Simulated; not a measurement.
# LaP: the structure under pressure, part 3 of 4

Aim: for LaP, follow the structure under pressure.

DFT PBEsol, scalar-relativistic, plane waves, PAW.

### 4 Relaxing cell and atoms: 15 GPa

It takes the final geometry of step 3.

The input, input.yaml:

```yaml
crystal:
  lattice:
    - [3.5273858617, 0.0, 0.0]
    - [0.0, 3.5273858617, 0.0]
    - [0.0, 0.0, 3.0223262731]
  atoms:
    - { symbol: La, position: [0.0, 0.0, 0.0] }
    - { symbol: P, position: [0.5, 0.5, 0.5] }
scf:
  occupations: { method: gaussian, width: 0.05 }
output:
  forces: true
  stress: true
  eigenvalues: true
kpoints:
  mp_grid: { grid: [12, 12, 14] }
hamiltonian:
  xc: pbesol
relax:
  f_tol: 0.005
  max_steps: 60
  cell: { stress_tol: 0.03, p_target: 15.0 }
```

Command:

```sh
> dft run input.yaml --threads 4 --pin off --max-ram 10240MiB --backend cpu --events-out ev --progress --plain --runs-dir out
```

The program printed:

```text
Warning: RAYON_NUM_THREADS=4 ignored (pool sized by the plan → 4); use --threads N
Engine: dft, x86_64-unknown-linux-gnu
Pseudopotentials: kind: paw
Pseudopotential: La, paw, valence charge 11, recommended cutoff 420 eV (normal), La.paw
Pseudopotential: P, paw, valence charge 5, recommended cutoff 420 eV (normal), P.paw
Functional definition: PBEsol
  exchange = pbesol_x
  correlation = pbesol_c
Crystal: 2 atoms, lattice volume = 37.605 Å³
Basis set: ecut = 420 eV, 719 PW (Γ), exchange–correlation on 48×48×48 points (8 copies of the dense FFT grid, shifted against one another)
Bands: 12, of which v1, the nominal top of the filled ones, is band 8 counted from 1 (7 counted from 0)
Symmetry: 16 space group operations
Space group: P4/mmm (ITA 123), of the structure as read, at distance tolerance 3.4e-5 Å
k-points: 224 of 2016
Non-local potential: La, projectors of the file, l = 0: 3, l = 1: 2, l = 2: 2, l = 3: 3
Non-local potential: P, projectors of the file, l = 0: 2, l = 1: 2, l = 2: 2
PAW form: soft (Blöchl's): semilocal exchange-correlation on the pseudo side does not see the compensation charge
PAW frozen core: La, regenerated for the run's functional, and the local potential with it (the file was generated under x = pbe(κ = 0.804, μ = 0.2195149727645171), c = pbe(β = 0.06672455060314922))
PAW frozen core: P, regenerated for the run's functional, and the local potential with it (the file was generated under x = pbe(κ = 0.804, μ = 0.2195149727645171), c = pbe(β = 0.06672455060314922))
PAW one-centre angular grid: La, 590 points (default); XC on 64 Gauss nodes
PAW one-centre angular grid: P, 110 points (default); XC on 64 Gauss nodes
Initial density: superposition of atomic densities (neutral atoms: chi_scale 0, normalization atom), corrected by the library's trained network
Initial wavefunctions: pseudopotential atomic-orbital guess
Functional: x = pbesol(κ = 0.804, μ = 0.12345679012345678), c = pbesol(β = 0.046)
SCF iter   1: F=—  HF=-6903.293263 eV  |F-HF|=—  |Δ(HF+E_count)|=         —  Δρ=5.81e-3  dr2=1.04e-2  ethr=1.77e-3  ⟨swp⟩=4.9  Hψ=14760  notcnv=0
preconditioner: auto → none  [metal: Δε(μ)=0.023 eV  Ē_g=11.390 eV  σ=0.050 eV  W_gap=0.26  n_scr=6 (ndim 8)  ℏωp=22.7 eV  f_vac=0.000  D(μ)=0.56/eV (n_scr^D=0)  sad-step TF]
SCF iter   2: F=—  HF=-6903.291224 eV  |F-HF|=—  |Δ(HF+E_count)|=   2.04e-3  Δρ=3.13e-3  dr2=2.77e-3  ethr=6.52e-5  ⟨swp⟩=2.3  Hψ=6860  notcnv=0  defer=7
SCF iter   3: F=—  HF=-6903.291113 eV  |F-HF|=—  |Δ(HF+E_count)|=   1.11e-4  Δρ=1.14e-3  dr2=1.01e-3  ethr=1.73e-5  ⟨swp⟩=2.6  Hψ=4292  notcnv=0  defer=7
SCF iter   4: F=—  HF=-6903.290857 eV  |F-HF|=—  |Δ(HF+E_count)|=   2.56e-4  Δρ=1.69e-4  dr2=9.17e-6  ethr=6.32e-6  ⟨swp⟩=2.0  Hψ=4468  notcnv=0  defer=7
SCF iter   5: F=—  HF=-6903.290870 eV  |F-HF|=—  |Δ(HF+E_count)|=   1.24e-5  Δρ=3.10e-5  dr2=2.05e-7  ethr=5.73e-8  ⟨swp⟩=2.0  Hψ=3687  notcnv=0  defer=7
SCF iter   6: F=-6903.290870 eV  HF=-6903.290870 eV  |F-HF|=1.67e-9  |Δ(HF+E_count)|=   3.21e-8  Δρ=6.51e-6  dr2=7.35e-9  ethr=6.25e-10  ⟨swp⟩=6.1  Hψ=12988  notcnv=0
SCF 1 converged in 6 iterations: F = -6903.290870 eV  dr2 = 7.35e-9
relax step   1: F+E_penalty+E_count = -6903.29086997 eV  Δ(F+E_penalty+E_count) = +0.000e0 eV  max|allowed force component| = 2.120e-30 eV/Å  Δτ_max = 0.0000 Å  P = +22.021 GPa  Ω = 37.605 Å³  (6 SCF iters, dr2 threshold 1.00e-7 eV, accepted)
Crystal: 2 atoms, lattice volume = 43.176 Å³
Basis set: ecut = 420 eV, 827 PW (Γ), exchange–correlation on 48×48×48 points (8 copies of the dense FFT grid, shifted against one another)
Initial density: handed on by an earlier stage of this run
Initial wavefunctions: those handed on with the density
iter 1 solved again at ethr=5.05e-5 eV; its pass at ethr=3.10e-3 eV (dr2=8.08e-3 eV) is discarded
SCF iter   1: F=—  HF=-6903.715791 eV  |F-HF|=—  |Δ(HF+E_count)|=         —  Δρ=4.11e-3  dr2=8.27e-3  ethr=5.05e-5  ⟨swp⟩=2.2  Hψ=28925  notcnv=0
preconditioner: auto → none  [metal: Δε(μ)=0.005 eV  Ē_g=11.093 eV  σ=0.050 eV  W_gap=0.05  n_scr=6 (ndim 8)  ℏωp=21.1 eV  f_vac=0.000  D(μ)=0.74/eV (n_scr^D=4)]
SCF iter   2: F=—  HF=-6903.712317 eV  |F-HF|=—  |Δ(HF+E_count)|=   3.47e-3  Δρ=1.55e-3  dr2=8.11e-4  ethr=5.05e-5  ⟨swp⟩=2.4  Hψ=4628  notcnv=0
SCF iter   3: F=—  HF=-6903.712026 eV  |F-HF|=—  |Δ(HF+E_count)|=   2.91e-4  Δρ=8.27e-4  dr2=6.25e-4  ethr=5.07e-6  ⟨swp⟩=2.3  Hψ=4724  notcnv=0
SCF iter   4: F=—  HF=-6903.711846 eV  |F-HF|=—  |Δ(HF+E_count)|=   1.80e-4  Δρ=3.13e-4  dr2=4.53e-5  ethr=3.90e-6  ⟨swp⟩=2.0  Hψ=4433  notcnv=0
SCF iter   5: F=—  HF=-6903.711909 eV  |F-HF|=—  |Δ(HF+E_count)|=   6.33e-5  Δρ=6.12e-5  dr2=1.06e-6  ethr=2.83e-7  ⟨swp⟩=2.3  Hψ=3798  notcnv=0
SCF iter   6: F=-6903.711909 eV  HF=-6903.711909 eV  |F-HF|=2.81e-9  |Δ(HF+E_count)|=   1.54e-7  Δρ=6.68e-6  dr2=1.31e-8  ethr=1.25e-9  ⟨swp⟩=7.2  Hψ=16262  notcnv=0
SCF 2 converged in 6 iterations: F = -6903.711909 eV  dr2 = 1.31e-8
relax step   2: F+E_penalty+E_count = -6903.71190920 eV  Δ(F+E_penalty+E_count) = -4.210e-1 eV  max|allowed force component| = 9.368e-31 eV/Å  Δτ_max = 0.0000 Å  P = +4.123 GPa  Ω = 43.176 Å³  energy of the carried Pulay correction = -5.566e-4 eV  (6 SCF iters, dr2 threshold 2.00e-7 eV, rejected (line search))
Crystal: 2 atoms, lattice volume = 39.637 Å³
Basis set: ecut = 420 eV, 767 PW (Γ), exchange–correlation on 48×48×48 points (8 copies of the dense FFT grid, shifted against one another)
iter 1 solved again at ethr=1.00e-5 eV; its pass at ethr=3.10e-3 eV (dr2=1.60e-3 eV) is discarded
SCF iter   1: F=—  HF=-6903.519797 eV  |F-HF|=—  |Δ(HF+E_count)|=         —  Δρ=2.20e-3  dr2=1.66e-3  ethr=1.00e-5  ⟨swp⟩=2.2  Hψ=26775  notcnv=0
preconditioner: auto → none  [metal: Δε(μ)=0.002 eV  Ē_g=11.312 eV  σ=0.050 eV  W_gap=0.03  n_scr=6 (ndim 8)  ℏωp=22.1 eV  f_vac=0.000  D(μ)=0.67/eV (n_scr^D=0)]
SCF iter   2: F=—  HF=-6903.519133 eV  |F-HF|=—  |Δ(HF+E_count)|=   6.63e-4  Δρ=9.57e-4  dr2=3.65e-4  ethr=1.00e-5  ⟨swp⟩=2.5  Hψ=4918  notcnv=0
SCF iter   3: F=—  HF=-6903.519010 eV  |F-HF|=—  |Δ(HF+E_count)|=   1.24e-4  Δρ=6.26e-4  dr2=2.30e-4  ethr=2.28e-6  ⟨swp⟩=2.1  Hψ=4570  notcnv=0
SCF iter   4: F=—  HF=-6903.518940 eV  |F-HF|=—  |Δ(HF+E_count)|=   6.96e-5  Δρ=9.41e-5  dr2=1.67e-6  ethr=1.44e-6  ⟨swp⟩=2.1  Hψ=3557  notcnv=0
SCF iter   5: F=—  HF=-6903.518963 eV  |F-HF|=—  |Δ(HF+E_count)|=   2.33e-5  Δρ=1.19e-5  dr2=3.66e-8  ethr=1.04e-8  ⟨swp⟩=2.2  Hψ=4462  notcnv=0
SCF iter   6: F=—  HF=-6903.518963 eV  |F-HF|=—  |Δ(HF+E_count)|=   5.13e-9  Δρ=2.31e-6  dr2=1.25e-9  ethr=2.29e-10  ⟨swp⟩=2.1  Hψ=3525  notcnv=0
SCF iter   7: F=—  HF=-6903.518963 eV  |F-HF|=—  |Δ(HF+E_count)|=  3.48e-10  Δρ=5.43e-7  dr2=6.22e-11  ethr=7.83e-12  ⟨swp⟩=2.4  Hψ=4466  notcnv=0
SCF iter   8: F=-6903.518963 eV  HF=-6903.518963 eV  |F-HF|=3.64e-12  |Δ(HF+E_count)|=  2.27e-11  Δρ=2.99e-8  dr2=1.65e-13  ethr=1.00e-12  ⟨swp⟩=6.1  Hψ=12163  notcnv=0
the search or the solves at the SCF's close seem to have found levels that the self-consistency loop had missed (the run counts 1). By its estimate they hold under 1e-12 electrons; where the run keeps them, the occupations were computed again with them
SCF 3 converged in 8 iterations: F = -6903.518963 eV  dr2 = 1.65e-13
relax step   3: F+E_penalty+E_count = -6903.51896325 eV  Δ(F+E_penalty+E_count) = -2.281e-1 eV  max|allowed force component| = 6.311e-30 eV/Å  Δτ_max = 0.0000 Å  P = +14.301 GPa  Ω = 39.637 Å³  energy of the carried Pulay correction = -2.095e-4 eV  (8 SCF iters, accepted)
Crystal: 2 atoms, lattice volume = 39.442 Å³
iter 1 solved again at ethr=7.24e-7 eV; its pass at ethr=3.10e-3 eV (dr2=1.16e-4 eV) is discarded
SCF iter   1: F=—  HF=-6903.501202 eV  |F-HF|=—  |Δ(HF+E_count)|=         —  Δρ=3.99e-4  dr2=1.18e-4  ethr=7.24e-7  ⟨swp⟩=2.3  Hψ=24943  notcnv=0
preconditioner: auto → none  [metal: Δε(μ)=0.010 eV  Ē_g=11.310 eV  σ=0.050 eV  W_gap=0.12  n_scr=6 (ndim 8)  ℏωp=22.1 eV  f_vac=0.000  D(μ)=0.67/eV (n_scr^D=0)]
SCF iter   2: F=—  HF=-6903.501197 eV  |F-HF|=—  |Δ(HF+E_count)|=   4.87e-6  Δρ=2.00e-4  dr2=3.21e-5  ethr=7.24e-7  ⟨swp⟩=2.0  Hψ=3619  notcnv=0
SCF iter   3: F=—  HF=-6903.501189 eV  |F-HF|=—  |Δ(HF+E_count)|=   7.86e-6  Δρ=6.71e-5  dr2=2.31e-6  ethr=2.00e-7  ⟨swp⟩=2.1  Hψ=3643  notcnv=0
SCF iter   4: F=-6903.501188 eV  HF=-6903.501188 eV  |F-HF|=1.05e-7  |Δ(HF+E_count)|=   7.31e-7  Δρ=2.45e-5  dr2=1.44e-7  ethr=1.25e-9  ⟨swp⟩=4.5  Hψ=14199  notcnv=0
SCF 4 converged in 4 iterations: F = -6903.501188 eV  dr2 = 1.44e-7
relax step   4: F+E_penalty+E_count = -6903.50118814 eV  Δ(F+E_penalty+E_count) = +1.778e-2 eV  max|allowed force component| = 6.903e-30 eV/Å  Δτ_max = 0.0000 Å  P = +14.956 GPa  Ω = 39.442 Å³  energy of the carried Pulay correction = -1.901e-4 eV  (4 SCF iters, dr2 threshold 2.00e-7 eV, accepted)
Crystal: 2 atoms, lattice volume = 39.429 Å³
iter 1 solved again at ethr=3.55e-9 eV; its pass at ethr=3.10e-3 eV (dr2=5.68e-7 eV) is discarded
SCF iter   1: F=—  HF=-6903.499965 eV  |F-HF|=—  |Δ(HF+E_count)|=         —  Δρ=3.84e-5  dr2=5.81e-7  ethr=3.55e-9  ⟨swp⟩=2.3  Hψ=24280  notcnv=0
preconditioner: auto → none  [metal: Δε(μ)=0.035 eV  Ē_g=11.313 eV  σ=0.050 eV  W_gap=0.34  n_scr=6 (ndim 8)  ℏωp=22.1 eV  f_vac=0.000  D(μ)=0.67/eV (n_scr^D=0)]
SCF iter   2: F=—  HF=-6903.499987 eV  |F-HF|=—  |Δ(HF+E_count)|=   2.23e-5  Δρ=1.91e-5  dr2=1.56e-7  ethr=3.55e-9  ⟨swp⟩=2.0  Hψ=3595  notcnv=0
SCF iter   3: F=—  HF=-6903.499987 eV  |F-HF|=—  |Δ(HF+E_count)|=   3.85e-8  Δρ=9.83e-6  dr2=5.71e-8  ethr=9.76e-10  ⟨swp⟩=2.2  Hψ=3869  notcnv=0
SCF iter   4: F=-6903.499987 eV  HF=-6903.499987 eV  |F-HF|=4.82e-10  |Δ(HF+E_count)|=   2.00e-8  Δρ=1.75e-6  dr2=6.93e-10  ethr=3.09e-11  ⟨swp⟩=3.8  Hψ=11188  notcnv=0
SCF 5 converged in 4 iterations: F = -6903.499987 eV  dr2 = 6.93e-10
relax step   5: F+E_penalty+E_count = -6903.49998718 eV  Δ(F+E_penalty+E_count) = +1.201e-3 eV  max|allowed force component| = 9.861e-32 eV/Å  Δτ_max = 0.0000 Å  P = +15.001 GPa  Ω = 39.429 Å³  energy of the carried Pulay correction = -1.888e-4 eV  (4 SCF iters, dr2 threshold 4.94e-9 eV, accepted)
Initial wavefunctions: pseudopotential atomic-orbital guess (no wavefunctions were taken with the density)
iter 1 solved again at ethr=3.90e-8 eV; its pass at ethr=3.10e-3 eV (dr2=6.23e-6 eV) is discarded
SCF iter   1: F=—  HF=-6903.500214 eV  |F-HF|=—  |Δ(HF+E_count)|=         —  Δρ=3.27e-5  dr2=4.21e-8  ethr=3.90e-8  ⟨swp⟩=3.2  Hψ=22750  notcnv=0
SCF iter   2: F=—  HF=-6903.500237 eV  |F-HF|=—  |Δ(HF+E_count)|=   2.27e-5  Δρ=1.66e-5  dr2=1.07e-8  ethr=2.63e-10  ⟨swp⟩=2.1  Hψ=4458  notcnv=0
SCF iter   3: F=—  HF=-6903.500237 eV  |F-HF|=—  |Δ(HF+E_count)|=   5.08e-8  Δρ=4.40e-6  dr2=1.60e-8  ethr=6.71e-11  ⟨swp⟩=2.4  Hψ=4324  notcnv=0
SCF iter   4: F=—  HF=-6903.500237 eV  |F-HF|=—  |Δ(HF+E_count)|=   3.46e-9  Δρ=3.02e-7  dr2=1.00e-11  ethr=6.71e-11  ⟨swp⟩=2.0  Hψ=3612  notcnv=0
SCF iter   5: F=-6903.500237 eV  HF=-6903.500237 eV  |F-HF|=9.09e-13  |Δ(HF+E_count)|=  2.73e-12  Δρ=1.07e-7  dr2=1.11e-12  ethr=1.00e-12  ⟨swp⟩=6.5  Hψ=12691  notcnv=0
SCF 6 converged in 5 iterations: F = -6903.500237 eV  dr2 = 1.11e-12
relax step   6: F+E_penalty+E_count = -6903.50023715 eV  Δ(F+E_penalty+E_count) = -2.500e-4 eV  max|allowed force component| = 6.903e-31 eV/Å  Δτ_max = 0.0000 Å  P = +15.014 GPa  Ω = 39.429 Å³  stress off target by 1.72e-2 GPa  SCF on the basis re-selected at this cell (its energy is not comparable with the rows above)  (5 SCF iters)
basis re-selected at this cell: Δ(F+E_penalty+E_count) = -2.500e-4 eV, ΔP = +0.013 GPa vs the last step (what re-selecting the basis moved, of the pressure what is left beyond the Pulay correction that the steps carried, after the strain that the cell walked since its last selection, with what the two solves' SCF thresholds leave and, on support functions, any second-order correction that the steps lacked; it is no measure of the basis error at this ecutwfc). This SCF's stress stands 1.72e-2 GPa from its target on what of the cell is left free (relax.cell.stress_tol is 3.00e-2 GPa) and its largest allowed force component is 6.90e-31 eV/Å (relax.f_tol is 5.00e-3 eV/Å): within both
SCF converged after 5 iterations
Free energy (F): -6903.500237 eV
Harris-Foulkes:  -6903.500237 eV  (|F-HF|=9.09e-13)
Internal energy: -6903.499401 eV  (E = F + TS)
E sigma→0 (E₀):  -6903.499819 eV
Entropy (-TS):   -0.000836 eV (-0.418 meV/atom)
Fermi energy:    14.542197 eV
--- Per-component energies (eV) ---
  E_band       = 37.611900
  E_kinetic    = 271.751872
  E_local      = -240.397661  (includes V_loc(G=0)·N_el)
  E_nonlocal   = 133.031250
  E_hartree    = 80.388686
  E_xc         = -203.739506
  E_vxc        = -213.757527  (∫ρ·V_xc dr)
  E_paw        = -5884.139137  (= ΣΔE_a)
  E_vpaw       = -73.793413  (= ΣTr[D̂ρ^β])
  E_aug_tail   = 0.000003  (compensation charges beyond the density's cutoff)
  E_ewald      = -1060.610514
  E_core_change = 0.215606  (= ΣΔE_core)
  E_smearing   = -0.000836  (= −TS)
  E_closure    = -0.000000  (closes the sum)
  Σ components = -6903.500237   (vs F -6903.500237, Δ=0.00e0)
--- Forces (eV/Å), atoms counted from 1 ---
  atom   1  La    -0.00000000    -0.00000000     0.00000000
  atom   2  P      0.00000000     0.00000000     0.00000000
  max |Σ_I F_I| component: 9.86e-31 eV/Å
--- Stress (GPa, compression-positive) ---
       15.012172       0.000000       0.000000
        0.000000      15.012172       0.000000
        0.000000       0.000000      15.017216
  P = ⅓ Tr σ = 15.0139 GPa (150.139 kbar)
--- Band table (eV; the first three rows and the last of 224) ---
  k-point 0: bands = ["-17.8931", "-1.2019", "-1.2019", "-0.0315", "3.3026", "12.6480", "13.1293", "14.0957", "14.0957", "15.8479", "16.9778", "16.9778"]
  k-point 1: bands = ["-17.8685", "-1.1775", "-1.1775", "-0.2929", "3.4453", "12.7107", "13.3228", "14.0449", "14.0449", "15.5841", "16.9661", "16.9661"]
  k-point 2: bands = ["-17.7986", "-1.1082", "-1.1082", "-0.9350", "3.7939", "12.8969", "13.4190", "13.8806", "13.8806", "15.3699", "16.9423", "16.9423"]
  k-point 223: bands = ["-17.1133", "-2.9635", "-1.6531", "-1.6531", "6.0429", "9.1451", "9.3499", "9.3499", "17.1194", "17.3621", "17.3621", "17.5609"]
--- Relaxed structure (5 steps of the walk, 4 accepted, 1 SCFs on fresh bases) ---
  F+E_penalty+E_count = -6903.50023715 eV   max|allowed force component| = 6.903e-31 eV/Å   (the final SCF, on the basis selected at the relaxed cell)
  cell:  # Å, volume = 39.4291 Å³
    - [3.5765422014252457, -4.0554684062687804e-34, 0.0]
    - [-4.0554684062687804e-34, 3.5765422014252457, 0.0]
    - [0.0, 0.0, 3.0824082246369384]
  atoms:
    - { symbol: La, position: [7.464755626629731e-37, 2.1327873218942087e-37, 0.0] }
    - { symbol: P, position: [0.5, 0.5, 0.49999999999999994] }
```

It took 6.7 s on 4 threads of Intel Xeon 6975P-C (Granite Rapids), shared host; peak memory 0.47 GiB.

The steps of the relaxation:

| step | E - E(step 1) (eV/cell) | largest force component (eV/Å) | pressure (GPa) | volume (Å³) |
| --- | --- | --- | --- | --- |
| 1 | 0.0000 | 0.0000 | 22.02 | 37.61 |
| 2 | -0.4210 | 0.0000 | 4.12 | 43.18 |
| 3 | -0.2281 | 0.0000 | 14.30 | 39.64 |
| 4 | -0.2103 | 0.0000 | 14.96 | 39.44 |
| 5 | -0.2091 | 0.0000 | 15.00 | 39.43 |
| 6 | -0.2094 | 0.0000 | 15.01 | 39.43 |

Step 1 is the start. Step 6 repeats the geometry before it on a plane-wave basis chosen anew for that cell, so its energy need not be comparable with the rows above. Step 2 was tried and not accepted.

«Before» is this run's own start.

|  | before | after | change |
| --- | --- | --- | --- |
| a (Å) | 3.527 | 3.577 | +1.4 % |
| b (Å) | 3.527 | 3.577 | +1.4 % |
| c (Å) | 3.022 | 3.082 | +2.0 % |
| volume (Å³/atom) | 18.80 | 19.71 | +4.9 % |
| shortest distance (Å) | 2.916 | 2.962 | +1.6 % |
| space group (0.01 Å) | P4/mmm | P4/mmm | same |

The run keeps the 16 symmetry operations of the start, so it could not have lowered the symmetry.

[end of part 3 of 4]
